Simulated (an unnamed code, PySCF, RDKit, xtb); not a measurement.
**Which structure has the formula BSiH4Se+?**

Given the formula BSiH4Se+ (charge +1) and nothing else, which arrangement of the atoms is the most stable in the gas at 298.15 K, and what are its properties?

Plan: many cheap relaxations first (GFN2-xTB), then density-functional screening, relaxation at B3LYP/6-31G*, vibrations and a final energy. The numbers are computed, not measured.

4 further runs of the same task are left out: 4 set aside as unsound or not needed.

## (1) Candidates

A program enumerates the bonding patterns with one Lewis structure each (two rings at most, one unusual centre or charged pair), with their diastereomers. O–O, O–halogen and N–halogen bonds and N–N–N chains are not drawn. That gives 19 candidates.

c063 B=[SiH][SeH2+]; c065 B=[Se+][SiH3]; c101 [B+]=[SeH][SiH3]; c121 [BH3-][Se+]=[SiH+]; c168 B[Si][SeH2+] (triplet); c230 [BH+][SiH2][SeH]; c375 [BH2-]1[SiH+][SeH+]1; c438 B[SeH]=[SiH+]; c508 [SiH2]=B[SeH2+]; c546 [SiH]B[SeH2+] (triplet); c624 [SiH2+]B[SeH]; c656 B[Se+]=[SiH2]; c668 B=[SeH][SiH2+]; c751 B[SiH]=[SeH+]; c809 B1[SiH2][SeH+]1; c819 B[Si][SeH2+]; c911 [BH3-][Si+]=[SeH+]; c944 [SiH3]B=[SeH+]; c947 [SiH]B[SeH2+].

Candidates are built by distance geometry, with a force field where one applies, in up to four conformers (letters a to d). 16 starts with atoms placed at random are added, to find patterns that the rules miss.

## (2) Search with GFN2-xTB

All 35 starts are relaxed the same way. One of them, c706 (atoms placed at random), in full:

start.xyz reads:

```xyz
7
c706
B     -0.418110    -0.808040     2.032640
Se    -1.274470    -1.088870    -1.228710
Si    -0.313330     0.411400     0.022660
H      0.957070     0.628970    -0.251960
H      0.645100     0.539840     1.554120
H     -2.179750     0.316720    -0.698360
H     -1.750900    -1.115920     0.226900
```

Run with:

```console
$ xtb start.xyz --gfn 2 --opt --chrg 1
```

The log of the run, shortened:

```text
* xtb version 6.7.1
[...]
          :  # basis functions                  28          :
[...]
          :  # electrons                        16          :
[...]
          :  Hamiltonian                  GFN2-xTB          :
[...]
          :  net charge                          1          :
          :  unpaired electrons                  0          :
[...]
   *** convergence criteria satisfied after 23 iterations ***
[...]
   *** GEOMETRY OPTIMIZATION CONVERGED AFTER 30 ITERATIONS ***
[...]
   *** convergence criteria satisfied after 3 iterations ***
[...]
         ::                     SUMMARY                     ::
         :::::::::::::::::::::::::::::::::::::::::::::::::::::
         :: total energy              -7.640141917116 Eh    ::
         :: gradient norm              0.000362624438 Eh/a0 ::
         :: HOMO-LUMO gap              0.679988453091 eV    ::
         ::.................................................::
         :: SCC energy                -7.700919692179 Eh    ::
         :: -> isotropic ES            0.110057151828 Eh    ::
         :: -> anisotropic ES         -0.011693252746 Eh    ::
         :: -> anisotropic XC         -0.020077839070 Eh    ::
         :: -> dispersion             -0.003655350506 Eh    ::
         :: repulsion energy           0.060777775063 Eh    ::
         :: add. restraining           0.000000000000 Eh    ::
         :: total charge               1.000000000000 e     ::
         :::::::::::::::::::::::::::::::::::::::::::::::::::::
[...]
         8        2.0000           -0.5157432             -14.0341 (HOMO)
         9        0.0000           -0.4907541             -13.3541 (LUMO)
[...]
     #   Z          covCN         q      C6AA      α(0)
     1   5 B        1.900     0.127    40.029    13.319
     2  34 Se       2.589    -0.000   235.748    26.754
     3  14 Si       2.615     0.427   178.462    29.328
     4   1 H        0.919     0.074     2.041     2.234
     5   1 H        0.944     0.072     2.058     2.243
     6   1 H        0.924     0.148     1.406     1.854
     7   1 H        0.925     0.152     1.375     1.834
[...]
     #   Z sym  total        # sym  WBO       # sym  WBO       # sym  WBO
 ---------------------------------------------------------------------------
     1   5 B    2.977 --     3 Si   1.829     5 H    0.936     2 Se   0.120
     2  34 Se   2.573 --     6 H    0.965     7 H    0.962     3 Si   0.488
                             1 B    0.120
     3  14 Si   3.251 --     1 B    1.829     4 H    0.867     2 Se   0.488
     4   1 H    0.994 --     3 Si   0.867
     5   1 H    0.995 --     1 B    0.936
     6   1 H    0.978 --     2 Se   0.965
     7   1 H    0.977 --     2 Se   0.962
 ---------------------------------------------------------------------------
[...]
molecular dipole:
                 x           y           z       tot (Debye)
 q only:       -0.693       0.049       0.463
   full:       -0.855       0.066      -0.226       2.254
molecular quadrupole (traceless):
[...]
          | TOTAL ENERGY               -7.640141917116 Eh   |
          | GRADIENT NORM               0.000362624438 Eh/α |
          | HOMO-LUMO GAP               0.679988453091 eV   |
           -------------------------------------------------
[...]
```

## (3) What the search left

33 of the 35 relaxations converged; 9 ended on a minimum already found. 24 distinct structures remain, the lowest 22 here:

| label | start | SMILES after | spin | energy (kcal/mol) | note |
| --- | --- | --- | --- | --- | --- |
| c542 | random | B[Se+]=[SiH2] | singlet | 0.0 |  |
| c931 | random | B=[Se+][SiH3] | singlet | 9.5 |  |
| c911a | drawn | [BH4][Si][Se] ‡ | singlet | 12.4 | bonds changed |
| c230a | drawn | [SiH2+]B[SeH] | singlet | 14.0 | bonds changed |
| c624a | drawn | [SiH2+]B[SeH] | singlet | 14.9 |  |
| c461 | random and drawn | [SiH2+]B[SeH] | singlet | 15.0 |  |
| c121a | drawn and random | [Se][SiH]1[H][BH2]1 ‡ | singlet | 16.6 | bonds changed |
| c207 | random and drawn | B[SiH]=[SeH+] | singlet | 17.1 |  |
| c751a | drawn | B[SiH]=[SeH+] | singlet | 18.3 |  |
| c375a | drawn and random | [BH2]1[SiH][SeH]1 ‡ | singlet | 20.2 |  |
| c438a | drawn | [BH2][SeH][SiH] ‡ | singlet | 30.7 |  |
| c313 | random | [BH2][SeH][SiH] ‡ | singlet | 31.5 |  |
| c944a | drawn | [H][H].[SiH2][B][Se] ‡ | singlet | 34.7 | fell apart |
| c734 | random | [Si][BH2][SeH2] ‡ | singlet | 45.0 |  |
| c819a | drawn | B[Si][SeH2+] | singlet | 52.5 |  |
| c063a | drawn and random | [SiH]B[SeH2+] | singlet | 53.9 | bonds changed |
| c277 | random and drawn | [SiH]B[SeH2+] | singlet | 56.5 |  |
| c656a | drawn | [BH2][Se].[SiH2] ‡ | singlet | 57.9 | fell apart |
| c426 | random | [H][H].[Si][BH][SeH] ‡ | singlet | 65.1 | fell apart |
| c706 | random | B=[SiH][SeH2+] | singlet | 75.2 |  |
| c168a | drawn | [BH2][Si].[SeH2] ‡ | triplet | 75.2 | fell apart |
| c546a | drawn | [SiH]B[SeH2+] | triplet | 85.4 |  |

‡ marks the bonded skeleton alone, with all bonds drawn single: no Lewis structure was assigned that passes a check against the bond lengths.

GFN2-xTB has no spin polarisation, so it can't rank spin states and is rough for open shells.

## (4) Single points on the low minima

A choice of the minima (the low ones first, few conformers of a pattern, up to a cap) and the lowest that fell apart get a single point at r2SCAN-D4/def2-SVP on the tight-binding geometry, and one at HF/STO-3G for comparison. The lowest singlets are also tried as triplets at the same geometry (label ending in t). Within 30 kcal/mol but not screened, among others: c461. The first, c542:

input.yaml reads:

```yaml
crystal:
  periodic: [false, false, false]
  atoms:
    - {symbol: B, position_ang: [-1.310904, 0.169524, 1.311169]}
    - {symbol: Se, position_ang: [-1.043026, 1.509926, -0.020479]}
    - {symbol: Si, position_ang: [0.471913, 0.635556, -1.373658]}
    - {symbol: H, position_ang: [0.155302, 0.225021, -2.738955]}
    - {symbol: H, position_ang: [-2.098686, 0.405561, 2.134077]}
    - {symbol: H, position_ang: [-0.721405, -0.831574, 1.278063]}
    - {symbol: H, position_ang: [1.888756, 0.413156, -1.079678]}
basis:
  gaussian: {orbitals: def2-SVP}
total_charge: 1
hamiltonian: {xc: {name: r2SCAN}, dispersion: d4}
scf: {lower_state_search: off}
```

Run with:

```console
$ dft run input.yaml --threads 1 --pin off --max-ram 2610MiB --events-out events.jsonl --progress --plain --runs-dir runs
```

The log of the run, shortened:

```text
Warning: RAYON_NUM_THREADS=1 ignored (pool sized by the plan → 1); use --threads N
Functional definition: r2SCAN
  name "r2SCAN"
[...]
928 factors; their error is unknown
[...]
mean field -73947.55318702 eV, -2717.5224561712 hartree, gradient 1.3e-6 eV, S^2 0.000000; 0 other end points of the search recorded, 0 dependent functions left out
reference -73947.55319678 eV, -2717.5224565300 hartree; 28, 28 occupied and 56, 56 virtual orbitals, 928 factors
Total energy: -73947.58253172 eV, -2717.5235345692 hartree
Checks for a lower state left out: stability, starts, cluster_reference, orbital_swaps, neighbouring_geometries, increment
```

Run time: 0.98 s. Hardware: 1 thread of Intel Xeon 6975P-C (Granite Rapids), shared host.

Relative energies in kcal/mol, each column from its lowest structure that stays in one piece:

| label | SMILES | spin | GFN2-xTB | HF/STO-3G | r2SCAN-D4/def2-SVP |
| --- | --- | --- | --- | --- | --- |
| c931 | B=[Se+][SiH3] | singlet | 9.5 | 0.0 | 0.0 |
| c542 | B[Se+]=[SiH2] | singlet | 0.0 | 0.6 | 2.9 |
| c207 | B[SiH]=[SeH+] | singlet | 17.1 | 7.1 | 4.1 |
| c230a | [SiH2+]B[SeH] | singlet | 14.0 | 6.4 | 5.2 |
| c624a | [SiH2+]B[SeH] | singlet | 14.9 | 12.3 | 5.5 |
| c751a | B[SiH]=[SeH+] | singlet | 18.3 | 11.3 | 6.6 |
| c911a | [BH4][Si][Se] ‡ | singlet | 12.4 | 86.1 | 15.4 |
| c121a | [Se][SiH]1[H][BH2]1 ‡ | singlet | 16.6 | 60.0 | 16.6 |
| c375a | [BH2]1[SiH][SeH]1 ‡ | singlet | 20.2 | 35.0 | 17.9 |
| c944a | [H][H].[SiH2][B][Se] ‡ | singlet | 34.7 | 52.8 | 31.7 |
| c542t | B[Se+]=[SiH2] | triplet | – | – | 62.8 |
| c207t | B[SiH]=[SeH+] | triplet | – | – | 76.8 |
| c931t | B=[Se+][SiH3] | triplet | – | – | 82.1 |

‡ marks the bonded skeleton alone, with all bonds drawn single: no Lewis structure was assigned that passes a check against the bond lengths.

Measured from c931, GFN2-xTB misplaces c911a by 13 kcal/mol against r2SCAN-D4/def2-SVP, so minima dropped on its energies alone could hide the lowest isomer.

## (5) Refinement at B3LYP/6-31G*

6 candidates are relaxed at B3LYP/6-31G* (chosen among the lowest in one piece). The first, c931:

input.yaml reads:

```yaml
crystal:
  periodic: [false, false, false]
  atoms:
    - {symbol: B, position_ang: [-1.952907, 1.198634, 0.342345]}
    - {symbol: Se, position_ang: [-1.237040, 0.188942, -0.844608]}
    - {symbol: Si, position_ang: [0.577865, -1.490538, -0.132793]}
    - {symbol: H, position_ang: [-0.243064, -2.695671, -0.211882]}
    - {symbol: H, position_ang: [-2.507615, 1.931342, 1.027223]}
    - {symbol: H, position_ang: [0.900972, -0.976313, 1.196830]}
    - {symbol: H, position_ang: [1.499449, -1.195716, -1.225325]}
basis:
  gaussian: {orbitals: 6-31G_st_-spherical.json}
hamiltonian: {xc: {name: B3LYP}}
total_charge: 1
scf: {lower_state_search: "off"}
relax: {f_tol: 0.003}
```

The basis set 6-31G* is read from a file made from the Basis Set Exchange's data (not shown).

Run with:

```console
$ dft run input.yaml --threads 1 --pin off --max-ram 2610MiB --events-out events.jsonl --progress --plain --runs-dir runs
```

The log of the run, shortened:

```text
Warning: RAYON_NUM_THREADS=1 ignored (pool sized by the plan → 1); use --threads N
[...]
Functional definition: B3LYP
  name "B3LYP"
[...]
810 factors; integrals over basis functions are off by at most 7.0e-4 eV
[...]
mean field -73953.24791011 eV, -2717.7317333847 hartree, gradient 2.7e-6 eV, S^2 0.000000; 0 other end points of the search recorded, 0 dependent functions left out
[...]
reference -73953.24814905 eV, -2717.7317421654 hartree; 28, 28 occupied and 44, 44 virtual orbitals, 810 factors
relax step   1: F+E_penalty+E_count = -73953.24791011 eV  Δ(F+E_penalty+E_count) = +0.000e0 eV  max|allowed force component| = 1.943e0 eV/Å  Δτ_max = 0.0000 Å  (14 SCF iters, accepted)
[...]
relax step   4: F+E_penalty+E_count = -73953.50224989 eV  Δ(F+E_penalty+E_count) = -2.012e-2 eV  max|allowed force component| = 2.553e-1 eV/Å  Δτ_max = 0.1386 Å  (19 SCF iters, accepted)
[...]
relax step  12: F+E_penalty+E_count = -73953.53640559 eV  Δ(F+E_penalty+E_count) = -8.576e-6 eV  max|allowed force component| = 3.082e-4 eV/Å  Δτ_max = 0.0041 Å  (13 SCF iters, accepted)
Total energy: -73953.53663637 eV, -2717.7423438791 hartree
Atom 0 at    -1.631422     0.918492     0.234595 Å, force    -0.000044     0.000212     0.000256 eV/Å
Atom 1 at    -1.461841     0.015392    -1.301311 Å, force    -0.000124    -0.000008     0.000026 eV/Å
Atom 2 at     0.302668    -1.253554    -0.120369 Å, force     0.000286    -0.000308     0.000135 eV/Å
Atom 3 at    -0.250283    -2.616786    -0.171553 Å, force     0.000118    -0.000125    -0.000201 eV/Å
Atom 4 at    -1.750082     1.517012     1.239011 Å, force    -0.000164     0.000307    -0.000227 eV/Å
Atom 5 at     0.355844    -0.663518     1.233997 Å, force     0.000006    -0.000145     0.000064 eV/Å
Atom 6 at     1.472775    -0.956359    -0.962581 Å, force    -0.000078     0.000067    -0.000053 eV/Å
Dipole moment:     0.195648     0.071409     0.578816 e Å
Checks for a lower state left out: stability, starts, cluster_reference, orbital_swaps, neighbouring_geometries, increment
```

It took 18 s on 1 thread of Intel Xeon 6975P-C (Granite Rapids), shared host.

Energy change by step (eV): 0.0000, -0.1876, -0.2342, -0.2543, -0.2744, -0.2796, -0.2831, -0.2862, -0.2885, -0.2884, -0.2885, -0.2885.

After the run. Bond lengths: B1–Se2 1.790 Å, Se2–Si3 2.474 Å, Si3–H4 1.472 Å, B1–H5 1.175 Å, Si3–H6 1.478 Å, Si3–H7 1.472 Å. Angles: B1–Se2–Si3 85.2°, Se2–B1–H5 179.5°, Se2–Si3–H4 101.0°, Se2–Si3–H6 105.0°, Se2–Si3–H7 101.0°, H4–Si3–H6 114.5°, H4–Si3–H7 117.8°, H6–Si3–H7 114.5°.

## (6) The relaxed candidates

| label | spin | r2SCAN-D4/def2-SVP (kcal/mol) | B3LYP/6-31G*, relaxed (kcal/mol) | time | note |
| --- | --- | --- | --- | --- | --- |
| c542 | singlet | 2.9 | 0.0 | 15 s |  |
| c931 | singlet | 0.0 | 3.2 | 18 s |  |
| c751a | singlet | 6.6 | 12.4 | 39 s | same minimum as c207 |
| c207 | singlet | 4.1 | 12.4 | 15 s |  |
| c230a | singlet | 5.2 | 16.1 | 37 s |  |
| c624a | singlet | 5.5 | 16.9 | 25 s |  |

c542: Bond lengths: B1–Se2 2.014 Å, Se2–Si3 2.187 Å, Si3–H4 1.474 Å, B1–H5 1.182 Å, B1–H6 1.184 Å, Si3–H7 1.475 Å. Angles: B1–Se2–Si3 97.5°, Se2–B1–H5 113.3°, Se2–B1–H6 119.5°, Se2–Si3–H4 119.0°, Se2–Si3–H7 121.2°, H5–B1–H6 127.1°, H4–Si3–H7 119.8°.

c931: Bond lengths: B1–Se2 1.790 Å, Se2–Si3 2.474 Å, Si3–H4 1.472 Å, B1–H5 1.175 Å, Si3–H6 1.478 Å, Si3–H7 1.472 Å. Angles: B1–Se2–Si3 85.2°, Se2–B1–H5 179.5°, Se2–Si3–H4 101.0°, Se2–Si3–H6 105.0°, Se2–Si3–H7 101.0°, H4–Si3–H6 114.5°, H4–Si3–H7 117.8°, H6–Si3–H7 114.5°.

c751a: Bond lengths: B1–Si3 2.028 Å, Se2–Si3 2.200 Å, B1–H4 1.188 Å, B1–H5 1.188 Å, Si3–H6 1.479 Å, Se2–H7 1.485 Å. Angles: B1–Si3–Se2 126.8°, B1–Si3–H6 123.0°, Se2–Si3–H6 110.2°, Si3–B1–H4 118.2°, Si3–B1–H5 118.2°, Si3–Se2–H7 94.3°, H4–B1–H5 123.6°.

c207: Bond lengths: B1–Si3 2.028 Å, Se2–Si3 2.200 Å, B1–H4 1.188 Å, B1–H5 1.188 Å, Si3–H6 1.479 Å, Se2–H7 1.485 Å. Angles: B1–Si3–Se2 126.8°, B1–Si3–H6 122.9°, Se2–Si3–H6 110.2°, Si3–B1–H4 118.2°, Si3–B1–H5 118.2°, Si3–Se2–H7 94.3°, H4–B1–H5 123.6°.

## (7) Are they minima? Harmonic frequencies

The lowest few in one piece go on as finalists (c230a, c624a drop out). Harmonic vibrations at B3LYP/6-31G* test each finalist and give the zero-point energy and the thermal terms. The first, c542:

input.yaml reads:

```yaml
crystal:
  periodic: [false, false, false]
  atoms:
    - {symbol: B, position_ang: [-1.146198, 0.233919, 1.346220]}
    - {symbol: Se, position_ang: [-1.485612, 1.192990, -0.391752]}
    - {symbol: Si, position_ang: [0.309751, 0.518237, -1.443530]}
    - {symbol: H, position_ang: [0.538831, 0.968141, -2.828472]}
    - {symbol: H, position_ang: [-1.991302, 0.414276, 2.152952]}
    - {symbol: H, position_ang: [-0.170952, -0.426484, 1.467664]}
    - {symbol: H, position_ang: [1.287430, -0.373909, -0.792543]}
basis:
  gaussian: {orbitals: 6-31G_st_-spherical.json}
phonons: {}
scf: {lower_state_search: off}
total_charge: 1
hamiltonian: {xc: {name: B3LYP}}
```

The basis set 6-31G* is read from a file made from the Basis Set Exchange's data (not shown).

Run with:

```console
$ dft run input.yaml --threads 1 --pin off --max-ram 2610MiB --events-out events.jsonl --progress --plain --runs-dir runs
```

The log of the run, shortened:

```text
Warning: RAYON_NUM_THREADS=1 ignored (pool sized by the plan → 1); use --threads N
[... 2 set-up lines as earlier in the session ...]
[...]
816 factors; integrals over basis functions are off by at most 4.9e-4 eV
[...]
mean field -73953.67632797 eV, -2717.7474774508 hartree, gradient 5.6e-6 eV, S^2 0.000000; 0 other end points of the search recorded, 0 dependent functions left out
[...]
reference -73953.67655464 eV, -2717.7474857806 hartree; 28, 28 occupied and 44, 44 virtual orbitals, 816 factors
[...]
816 factors; integrals over basis functions are off by at most 4.9e-4 eV
mean field -73953.67621152 eV, -2717.7474731713 hartree, gradient 1.1e-6 eV, S^2 0.000000; 0 other end points of the search recorded, 0 dependent functions left out
[...]
reference -73953.67643818 eV, -2717.7474815008 hartree; 28, 28 occupied and 44, 44 virtual orbitals, 816 factors
[...]
Total energy: -73953.67655464 eV, -2717.7474857806 hartree
Atom 0 at    -1.146198     0.233919     1.346220 Å, force    -0.000559     0.001708    -0.001575 eV/Å
Atom 1 at    -1.485612     1.192990    -0.391752 Å, force    -0.000247    -0.000779    -0.000521 eV/Å
Atom 2 at     0.309751     0.518237    -1.443530 Å, force     0.000448     0.000048     0.002907 eV/Å
Atom 3 at     0.538831     0.968141    -2.828472 Å, force    -0.001124     0.000455    -0.000381 eV/Å
Atom 4 at    -1.991302     0.414276     2.152952 Å, force     0.000695    -0.000021     0.000464 eV/Å
Atom 5 at    -0.170952    -0.426484     1.467664 Å, force    -0.000456    -0.000720    -0.000357 eV/Å
Atom 6 at     1.287430    -0.373909    -0.792543 Å, force     0.001243    -0.000691    -0.000538 eV/Å
Dipole moment:     0.711169    -0.334583    -0.259822 e Å
Vibrations: 177.19 210.78 309.31 460.46 557.42 562.63 623.93 784.16 933.90 939.82 1177.04 2312.18 2370.74 2696.07 2841.90 cm⁻¹, zero-point energy 1.051234 eV
Checks for a lower state left out: stability, starts, cluster_reference, orbital_swaps, neighbouring_geometries, increment
```

Run time: 56 s. Hardware: 1 thread of Intel Xeon 6975P-C (Granite Rapids), shared host.

## (8) Thermal terms of the finalists

At 298.15 K and 1 atm, ideal gas, rigid rotor and harmonic oscillator:

| label | SMILES | spin | point group | lowest mode (cm⁻¹) | zero-point (kcal/mol) | G − E (kcal/mol) |
| --- | --- | --- | --- | --- | --- | --- |
| c542 | B[Se+]=[SiH2] | singlet | Cs | 177 | 24.2 | 6.1 |
| c931 | B=[Se+][SiH3] | singlet | Cs | 93 | 23.6 | 4.9 |
| c207 | B[SiH]=[SeH+] | singlet | Cs | 137 | 23.5 | 4.9 |

## (9) The final energy

Each finalist gets a single point at CCSD(T)/def2-TZVP.

c542, CCSD(T)/def2-TZVP:

input.yaml: that of step 7 with these lines changed.

```diff
@@ -1 +1,3 @@
+basis:
+  gaussian: {orbitals: def2-TZVP}
 crystal:
@@ -10,7 +12,3 @@
     - {symbol: H, position_ang: [1.287430, -0.373909, -0.792543]}
-basis:
-  gaussian: {orbitals: 6-31G_st_-spherical.json}
-phonons: {}
-scf: {lower_state_search: off}
 total_charge: 1
-hamiltonian: {xc: {name: B3LYP}}
+correlation: {method: ccsd_t, frozen_orbitals: {Se: 9, Si: 5, B: 1, H: 0}}
```

Run with:

```console
$ dft run input.yaml --threads 1 --pin off --max-ram 2610MiB --events-out events.jsonl --progress --plain --runs-dir runs
```

The log of the run, shortened:

```text
Warning: RAYON_NUM_THREADS=1 ignored (pool sized by the plan → 1); use --threads N
Functional definition: HF
  name "HF"
[...]
943 factors; integrals over basis functions are off by at most 1.1e-3 eV
[...]
mean field -73893.80534498 eV, -2715.5472594077 hartree, gradient 3.2e-6 eV, S^2 0.000000; 0 other end points of the search recorded, 0 dependent functions left out
15 core orbitals not correlated: weight in the atoms' cores, before any rotation towards them, 1.000 or more for the frozen orbitals, at most 0.000 for the correlated occupied ones
reference -73893.80534498 eV, -2715.5472594077 hartree; 13, 13 occupied and 112, 112 virtual orbitals, 943 factors
second order -12.39813605 eV of doubles, -0.00000000 eV of singles
cycle   1  -12.89299786 eV  change   -4.9e-1 eV  update   9.1e-2
[...]
cycle  11  -13.38211270 eV  change   -9.9e-6 eV  update   9.2e-6
perturbative correction -0.52883171 eV, -0.0194342071 hartree
Total energy: -73907.71628940 eV, -2716.0584771859 hartree
```

Wall time 12 s (1 thread of Intel Xeon 6975P-C (Granite Rapids), shared host); peak memory 0.8 GiB.

## (10) c931 at CCSD(T)/def2-TZVP

input.yaml reads:

```yaml
crystal:
  periodic: [false, false, false]
  atoms:
    - {symbol: B, position_ang: [-1.631422, 0.918492, 0.234595]}
    - {symbol: Se, position_ang: [-1.461841, 0.015392, -1.301311]}
    - {symbol: Si, position_ang: [0.302668, -1.253554, -0.120369]}
    - {symbol: H, position_ang: [-0.250283, -2.616786, -0.171553]}
    - {symbol: H, position_ang: [-1.750082, 1.517012, 1.239011]}
    - {symbol: H, position_ang: [0.355844, -0.663518, 1.233997]}
    - {symbol: H, position_ang: [1.472775, -0.956359, -0.962581]}
basis:
  gaussian:
    orbitals: def2-TZVP
total_charge: 1
correlation:
  method: ccsd_t
  frozen_orbitals: {Se: 9, Si: 5, B: 1, H: 0}
```

Run with:

```console
$ dft run input.yaml --threads 1 --pin off --max-ram 2610MiB --events-out events.jsonl --progress --plain --runs-dir runs
```

The log of the run, shortened:

```text
Warning: RAYON_NUM_THREADS=1 ignored (pool sized by the plan → 1); use --threads N
[... 2 set-up lines as earlier in the session ...]
[...]
942 factors; integrals over basis functions are off by at most 9.5e-4 eV
[...]
mean field -73893.64457763 eV, -2715.5413513168 hartree, gradient 1.5e-6 eV, S^2 0.000000; 0 other end points of the search recorded, 0 dependent functions left out
15 core orbitals not correlated: weight in the atoms' cores, before any rotation towards them, 1.000 or more for the frozen orbitals, at most 0.000 for the correlated occupied ones
reference -73893.64457763 eV, -2715.5413513168 hartree; 13, 13 occupied and 112, 112 virtual orbitals, 942 factors
second order -12.53557537 eV of doubles, -0.00000000 eV of singles
cycle   1  -12.94713417 eV  change   -4.1e-1 eV  update   1.0e-1
[...]
cycle  10  -13.47423215 eV  change    2.1e-5 eV  update   1.6e-5
perturbative correction -0.56753168 eV, -0.0208564044 hartree
Total energy: -73907.68634146 eV, -2716.0573766197 hartree
```

Run time: 11 s. Hardware: 1 thread of Intel Xeon 6975P-C (Granite Rapids), shared host; peak memory 0.8 GiB.

[end of part 1 of 2]
